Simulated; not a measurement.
# Ga2AsN: the cost of one run

Method: DFT PBEsol, scalar-relativistic, plane waves, PAW.

6 further runs of the same task are left out: 6 set aside as unsound or not needed.

## 1. The structure to begin with

It takes space group R3m (No. 160, trigonal). The conventional cell has a = 3.572 Å, b = 3.572 Å, c = 18.071 Å, α = 90.00°, β = 90.00°, γ = 120.00°. Ga (site symmetry 3m) has 1 N at 1.95 Å and 3 As at 2.34 Å as nearest neighbours. Ga (site symmetry 3m) is surrounded by 3 N at 2.13 Å and 1 As at 2.46 Å. Around As (site symmetry 3m) lie 4 Ga at 2.34 to 2.46 Å. N (site symmetry 3m) is surrounded by 4 Ga at 1.95 to 2.13 Å.

Coordinates:

```xyz
4
Lattice="1.7862 1.0312 6.0236 -1.7862 1.0312 6.0236 0.0000 -2.0625 6.0236" Properties=species:S:1:pos:R:3 pbc="T T T"
Ga    0.0000    0.0000   -0.3059
Ga    0.0000    0.0000    9.2828
As    0.0000    0.0000    6.8272
N     0.0000    0.0000   15.8198
```

The cell was made up by rule, so the compound may not exist in this form.

It is the result of an earlier relaxation at this level (volume 16.64 Å³/atom; gap on the mesh: none (metal)).

The cell was built by a swap of N by As on half of its sites in GaN; it need not be the stable form of this composition.

## 2. Field gradients

Contents of input.yaml:

```yaml
crystal:
  lattice:
    - [1.7861569566, 1.0312381997, 6.0235911119]
    - [-1.7861569566, 1.0312381997, 6.0235911119]
    - [0.0, -2.0624763994, 6.0235911119]
  atoms:
    - { symbol: Ga, position: [-0.0169302778, -0.0169302778, -0.0169302778] }
    - { symbol: Ga, position: [0.5136911686, 0.5136911686, 0.5136911686] }
    - { symbol: As, position: [0.3778033366, 0.3778033366, 0.3778033366] }
    - { symbol: "N", position: [0.8754357725, 0.8754357725, 0.8754357725] }
basis:
  ecutwfc: 420
kpoints:
  mp_grid: { grid: [12, 12, 12] }
hamiltonian:
  xc: pbesol
scf:
  occupations: { method: fermi_dirac, width: 0.15 }
output:
  forces: true
  stress: true
  eigenvalues: true
  efg: {}
checkpoint:
  read: start.run
  write: ck
  compress: false
  write_wavefunctions: false
  write_every: 100000
```

Command:

```
> dft run input.yaml --threads 2 --pin off --max-ram 7168MiB --backend cpu --events-out ev --progress --plain --runs-dir out
```

What time and memory should one allow on 2 threads of Arm Neoverse V2, shared host?

About 11 s, with a peak of 0.55 GiB.
